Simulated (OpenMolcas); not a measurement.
# SnHCl3O (SMILES [OH][Sn]([Cl])([Cl])[Cl]): a chain of runs

Wanted: a single-point energy (HF/ANO-RCC-MB), then the energy (CASSCF(2,2)/ANO-RCC-VDZP), then an energy scan (CASPT2(2,2)/ANO-RCC-VDZP), then the energy along one coordinate (SC-NEVPT2(2,2)/ANO-RCC-VDZP), then the energy along one coordinate (MC-PDFT[tPBE](2,2)/ANO-RCC-VDZP) of SnHCl3O. 

The results are computed with OpenMolcas 26.06.

## Step 1: The molecule

SnHCl3O has 6 atoms, charge 0, and is taken as a singlet. As SMILES, `[OH][Sn]([Cl])([Cl])[Cl]`. The coordinates come from a PBE0-D4/def2-TZVP relaxation.

Bond lengths: O1–Sn2 1.932 Å, Sn2–Cl3 2.281 Å, Sn2–Cl4 2.296 Å, Sn2–Cl5 2.296 Å, O1–H6 0.962 Å. Angles: O1–Sn2–Cl3 106.3°, O1–Sn2–Cl4 110.7°, O1–Sn2–Cl5 110.6°, Cl3–Sn2–Cl4 110.5°, Cl3–Sn2–Cl5 110.6°, Cl4–Sn2–Cl5 108.2°, Sn2–O1–H6 113.2°.

## Step 2: The energy at HF/ANO-RCC-MB (DKH2) (run 1)

mol.xyz

```xyz
6

O     -0.674300     0.477500     1.363600
Sn     0.251900    -0.201000    -0.189900
Cl     1.931200    -1.529700     0.595300
Cl    -1.175400    -1.411300    -1.519500
Cl     1.105000     1.525900    -1.439200
H     -1.396100     1.074500     1.143600
```

step1.inp

```
* Cl3HOSn Hartree-Fock
&GATEWAY
COORD = mol.xyz
BASIS = ANO-RCC-MB
GROUP = NoSym
&SEWARD
&SCF
PRORBITALS = 0
&LOCALISATION
OCCUPIED
FREEZE
PIPEK-MEZEY
&LOCALISATION
FILEORB = $Project.LocOrb
VIRTUAL
PIPEK-MEZEY
```

Started as:

```
export MOLCAS_MEM=1860
pymolcas step1.inp > step1.log
```

Log:

```text
--- Start Module: gateway ---
[...]
--- Stop Module: gateway /rc=_RC_ALL_IS_WELL_ ---
[...]
      Basis functions           60
[...]
       Convergence after  10 Iterations
[...]
::    Total SCF energy                              -7630.6242500820
[...]
      Total spin, S                                     0.0000000000
[...]
      Total electronic charge=  110.000000
      Total            charge=   -0.000000
[...]
      Dipole Moment (debye):
      Origin of the operator (angstrom)=    0.3436   -0.2682   -0.3410
                   X= -1.5831E+00               Y=  1.2699E+00               Z=  3.9264E-01           Total=  2.0671E+00
      Quadrupole Moment (debye*angstrom):
[...]
--- Start Module: localisation ---
[...]
--- Stop Module: localisation /rc=_RC_ALL_IS_WELL_ ---
--- Start Module: localisation ---
[...]
--- Stop Module: localisation /rc=_RC_ALL_IS_WELL_ ---
[...]
```

Wall time 20 s (1 thread of AMD EPYC 7R43 (Zen 3), shared host); peak memory 0.41 GiB.

## Step 3: The energy at CASSCF(2,2)/ANO-RCC-VDZP (DKH2, RICD fitting) (run 2)

mol.xyz is that of step 2.

step2.inp

```
* Cl3HOSn CASSCF

&GATEWAY
  Coord=mol.xyz
  Basis=ANO-RCC-MB
  Group=NoSym

&SEWARD

&RASSCF
  FileOrb=$CurrDir/step1.LocOrb
  Alter=2
  1 47 55
  1 56 59
  Spin=1
  Nactel=2 0 0
  Inactive=54
  Ras2=2
  OrbListing=Nothing
>>> COPY $Project.RunFile RUNFIL1
>>> COPY $Project.RasOrb INPORB

&GATEWAY
  Coord=mol.xyz
  Basis=ANO-RCC-VDZP
  Group=NoSym
  RICD

&SEWARD
>>> COPY $Project.RunFile RUNFIL2

&EXPBAS

&RASSCF
  FileOrb=$Project.ExpOrb
  Spin=1
  Nactel=2 0 0
  Inactive=54
  Ras2=2
  OrbListing=Nothing
```

Started as:

```
export MOLCAS_MEM=1860
pymolcas step2.inp > step2.log
```

Log:

```text
--- Start Module: gateway ---
[...]
--- Stop Module: gateway /rc=_RC_ALL_IS_WELL_ ---
[...]
      Basis functions           60
[...]
      Number of active orbitals                  2
[...]
      Spin quantum number                      0.0
[...]
      Active orbitals                            2
[...]
      Number of CSFs                             3
[...]
      Number of root(s) required                 1
[...]
      Convergence after 16 iterations
[...]
      printout of CI-coefficients larger than  0.05 for root  1
      energy=   -7630.640586
      conf/sym  11     Coeff  Weight
             1  20   0.99086 0.98179
             3  02  -0.13493 0.01821
      Natural orbitals and occupation numbers for root  1
      sym 1:   1.963587   0.036413
      ************************************************************************************************************************
      *                                                    Final results                                                     *
[...]
::    RASSCF root number  1 Total energy:  -7630.64058573
[...]
      Basis functions          116
[...]
--- Start Module: expbas ---
[...]
--- Stop Module: expbas /rc=_RC_ALL_IS_WELL_ ---
--- Start Module: rasscf ---
[...]
      Convergence after 18 iterations
[...]
      Natural orbitals and occupation numbers for root  1
      sym 1:   1.971643   0.028357
      ************************************************************************************************************************
      *                                                    Final results                                                     *
[...]
::    RASSCF root number  1 Total energy:  -7630.92503439
[...]
      Total electronic charge=  110.000000
      Total            charge=   -0.000000
[...]
      Dipole Moment (debye):
      Origin of the operator (angstrom)=    0.3436   -0.2682   -0.3410
                   X= -1.2394E+00               Y=  1.0099E+00               Z= -1.9453E-02           Total=  1.5989E+00
      Quadrupole Moment (debye*angstrom):
[...]
--- Stop Module: rasscf /rc=_RC_ALL_IS_WELL_ ---
[...]
```

It took 73 s on 1 thread of AMD EPYC 7R43 (Zen 3), shared host; peak memory 0.4 GiB.

## Step 4: An energy scan at CASPT2(2,2)/ANO-RCC-VDZP (DKH2, RICD fitting, ipea shift 0.25 Eh, pt2 variant SS) (run 3)

step3.input

```
* Cl3HOSn CASPT2
>>> COPY $CurrDir/step2.RasOrb $Project.RasOrb
>>> ForEach K in (1, 2, 3, 4, 5, 6, 7, 8, 9)
&gateway
coord = $CurrDir/point$K.xyz
basis = ANO-RCC-VDZP
group = NoSym
ricd
&seward
&rasscf
fileorb = $Project.RasOrb
spin = 1
nactel = 2 0 0
inactive = 54
ras2 = 2
orblisting = Nothing
&caspt2
imaginary = 0.2
frozen = 34
>>> EndDo
```

Started as:

```
export MOLCAS_MEM=1860
pymolcas step3.input > step3.log
```

Log:

```text
[...]
      Basis functions          116
[...]
      Number of active orbitals                  2
[...]
      Spin quantum number                      0.0
[...]
      Active orbitals                            2
[...]
      Number of CSFs                             3
[...]
      Number of root(s) required                 1
[...]
      Convergence after 17 iterations
[...]
      Natural orbitals and occupation numbers for root  1
      sym 1:   1.982357   0.017643
      ************************************************************************************************************************
      *                                                    Final results                                                     *
[...]
::    RASSCF root number  1 Total energy:  -7630.89764687
[...]
::    CASPT2 Root  1     Total energy:  -7631.90333383
[...]
      Convergence after 14 iterations
[...]
      Natural orbitals and occupation numbers for root  1
      sym 1:   1.971626   0.028374
      ************************************************************************************************************************
      *                                                    Final results                                                     *
[...]
      Convergence after 13 iterations
[...]
      Natural orbitals and occupation numbers for root  1
      sym 1:   1.412444   0.587556
      ************************************************************************************************************************
      *                                                    Final results                                                     *
[...]
      Convergence after 12 iterations
[...]
      Natural orbitals and occupation numbers for root  1
      sym 1:   1.185865   0.814135
      ************************************************************************************************************************
      *                                                    Final results                                                     *
[...]
      Convergence after  9 iterations
[...]
      Natural orbitals and occupation numbers for root  1
      sym 1:   1.060543   0.939457
      ************************************************************************************************************************
      *                                                    Final results                                                     *
[...]
::    RASSCF root number  1 Total energy:  -7630.82041562
[...]
::    CASPT2 Root  1     Total energy:  -7631.79491131
[...]
      Convergence after  9 iterations
[...]
::    RASSCF root number  1 Total energy:  -7630.81982141
[...]
::    CASPT2 Root  1     Total energy:  -7631.79315280
[...]
```

It took 6.2 min on 1 thread of AMD EPYC 7R43 (Zen 3), shared host; peak memory 0.37 GiB.

The scan, from its lowest point:

| Sn2–O1 (Å) | energy (kJ/mol) |
| --- | --- |
| 1.739 | 67.8 |
| 1.932 | 0.0 |
| 2.125 | 28.8 |
| 2.415 | 123.5 |
| 2.801 | 238.1 |
| 3.284 | 312.9 |
| 3.863 | 342.0 |
| 4.636 | 352.5 |
| 5.795 | 357.1 |

## Step 5: The energy along one coordinate at SC-NEVPT2(2,2)/ANO-RCC-VDZP (DKH2, RICD fitting, pt2 variant SC-NEVPT2) (run 4)

step4.input

```
* Cl3HOSn NEVPT2
>>> EXPORT MOLCAS_PRINT=2
>>> COPY $CurrDir/step2.RasOrb $Project.RasOrb
>>> ForEach K in (1, 2, 3, 4, 5, 6, 7, 8, 9)

&GATEWAY
  Coord=$CurrDir/point$K.xyz
  Basis=ANO-RCC-VDZP
  Group=NoSym
  RICD

&SEWARD

&RASSCF
  FileOrb=$Project.RasOrb
  Spin=1
  Nactel=2 0 0
  Inactive=54
  Ras2=2
  OrbListing=Nothing

&CASPT2
  SC-NEVPT2
  Frozen=34
>>> EndDo
```

Started as:

```
export MOLCAS_MEM=1860
pymolcas step4.input > step4.log
```

Log:

```text
[...]
      Basis functions          116
[...]
      Number of active orbitals                  2
[...]
      Spin quantum number                      0.0
[...]
      Active orbitals                            2
[...]
      Number of CSFs                             3
[...]
      Number of root(s) required                 1
[...]
      Convergence after 17 iterations
[...]
      printout of CI-coefficients larger than  0.05 for root  1
      energy=   -7630.897647
      conf/sym  11     Coeff  Weight
             1  20   0.99558 0.99118
             3  02  -0.09392 0.00882
      Natural orbitals and occupation numbers for root  1
      sym 1:   1.982357   0.017643
      ************************************************************************************************************************
      *                                                    Final results                                                     *
[...]
::    RASSCF root number  1 Total energy:  -7630.89764687
[...]
      E2 (Variational):          -1.0001327097
[...]
::    SC-NEVPT2 Root  1     Total energy:  -7631.89760995
[...]
      Convergence after 14 iterations
[...]
      Natural orbitals and occupation numbers for root  1
      sym 1:   1.971626   0.028374
      ************************************************************************************************************************
      *                                                    Final results                                                     *
[...]
      Convergence after 13 iterations
[...]
      Natural orbitals and occupation numbers for root  1
      sym 1:   1.412444   0.587556
      ************************************************************************************************************************
      *                                                    Final results                                                     *
[...]
      Convergence after 12 iterations
[...]
      Natural orbitals and occupation numbers for root  1
      sym 1:   1.185865   0.814135
      ************************************************************************************************************************
      *                                                    Final results                                                     *
[...]
      Convergence after  9 iterations
[...]
::    RASSCF root number  1 Total energy:  -7630.82041562
[...]
::    SC-NEVPT2 Root  1     Total energy:  -7631.79047844
[...]
      Convergence after  9 iterations
[...]
::    RASSCF root number  1 Total energy:  -7630.81982141
[...]
      E2 (Variational):          -0.9690476960
[...]
      Reference weight:           0.75801
[...]
::    SC-NEVPT2 Root  1     Total energy:  -7631.78886911
[...]
```

Wall time 5.8 min (1 thread of AMD EPYC 7R43 (Zen 3), shared host); peak memory 0.37 GiB.

The scan, from its lowest point:

| Sn2–O1 (Å) | energy (kJ/mol) |
| --- | --- |
| 1.739 | 74.3 |
| 1.932 | 0.0 |
| 2.125 | 23.3 |
| 2.415 | 118.0 |
| 2.801 | 240.5 |
| 3.284 | 317.8 |
| 3.863 | 345.9 |
| 4.636 | 355.6 |
| 5.795 | 359.8 |

## Step 6: The energy along one coordinate at MC-PDFT[tPBE](2,2)/ANO-RCC-VDZP (DKH2, RICD fitting) (run 5)

step5.input

```
>>> COPY $CurrDir/step2.RasOrb $Project.RasOrb
>>> ForEach K in (1, 2, 3, 4, 5, 6, 7, 8, 9)

&GATEWAY
 Coord=$CurrDir/point$K.xyz
 Basis=ANO-RCC-VDZP
 Group=NoSym
 RICD

&SEWARD

&RASSCF
 FileOrb=$Project.RasOrb
 Spin=1
 Nactel=2 0 0
 Inactive=54
 Ras2=2
 OrbListing=Nothing

&MCPDFT
 KSDFT=T:PBE
>>> EndDo
```

Started as:

```
export MOLCAS_MEM=1860
pymolcas step5.input > step5.log
```

Log:

```text
--- Start Module: gateway ---
[...]
      Basis functions          116
[...]
      Number of active orbitals                  2
[...]
      Spin quantum number                      0.0
[...]
      Active orbitals                            2
[...]
      Number of CSFs                             3
[...]
      Number of root(s) required                 1
[...]
      Convergence after 17 iterations
[...]
      printout of CI-coefficients larger than  0.05 for root  1
      energy=   -7630.897647
      conf/sym  11     Coeff  Weight
             1  20   0.99558 0.99118
             3  02  -0.09392 0.00882
      Natural orbitals and occupation numbers for root  1
      sym 1:   1.982357   0.017643
      ************************************************************************************************************************
      *                                                    Final results                                                     *
[...]
::    RASSCF root number  1 Total energy:  -7630.89764687
[...]
::    MCPDFT root number  1 Total energy:  -7635.07666504
[...]
      Convergence after 14 iterations
[...]
      Natural orbitals and occupation numbers for root  1
      sym 1:   1.971626   0.028374
      ************************************************************************************************************************
      *                                                    Final results                                                     *
[...]
      Convergence after 13 iterations
[...]
      Natural orbitals and occupation numbers for root  1
      sym 1:   1.412444   0.587556
      ************************************************************************************************************************
      *                                                    Final results                                                     *
[...]
      Convergence after 12 iterations
[...]
      Natural orbitals and occupation numbers for root  1
      sym 1:   1.185865   0.814135
      ************************************************************************************************************************
      *                                                    Final results                                                     *
[...]
      Convergence after  9 iterations
[...]
::    RASSCF root number  1 Total energy:  -7630.82041562
[...]
::    MCPDFT root number  1 Total energy:  -7634.96947582
[...]
      Convergence after  9 iterations
[...]
::    RASSCF root number  1 Total energy:  -7630.81982141
[...]
      Total electronic charge=  110.000000
      Total            charge=   -0.000000
[...]
::    MCPDFT root number  1 Total energy:  -7634.96891184
[...]
```

It took 5.3 min on 1 thread of AMD EPYC 7R43 (Zen 3), shared host; peak memory 0.38 GiB.

The scan, from its lowest point:

| Sn2–O1 (Å) | energy (kJ/mol) |
| --- | --- |
| 1.739 | 71.1 |
| 1.932 | 0.0 |
| 2.125 | 23.1 |
| 2.415 | 111.5 |
| 2.801 | 230.7 |
| 3.284 | 315.0 |
| 3.863 | 345.3 |
| 4.636 | 352.6 |
| 5.795 | 354.0 |

## Step 7: What came out

| quantity | value |
| --- | --- |
| run 1, HF/ANO-RCC-MB: total energy | -7630.62425 Eh |
| run 1, HF/ANO-RCC-MB: dipole moment | 2.07 D |
| run 1, HF/ANO-RCC-MB: HOMO energy | -13.41 eV |
| run 1, HF/ANO-RCC-MB: LUMO energy | -0.53 eV |
| run 1, HF/ANO-RCC-MB: HOMO–LUMO gap | 12.88 eV |
| run 2, CASSCF(2,2)/ANO-RCC-VDZP: total energy | -7630.92503 Eh |
| run 2, CASSCF(2,2)/ANO-RCC-VDZP: dipole moment (CASSCF density) | 1.60 D |
| run 3, CASPT2(2,2)/ANO-RCC-VDZP: lowest energy of the scan | -7631.92916 Eh |
| run 4, SC-NEVPT2(2,2)/ANO-RCC-VDZP: lowest energy of the scan | -7631.92592 Eh |
| run 5, MC-PDFT[tPBE](2,2)/ANO-RCC-VDZP: lowest energy of the scan | -7635.10376 Eh |

**Reading.** Mulliken charges (run 1, HF/ANO-RCC-MB) run from -0.80 on O1 to +1.64 on Sn2; they depend strongly on the basis.
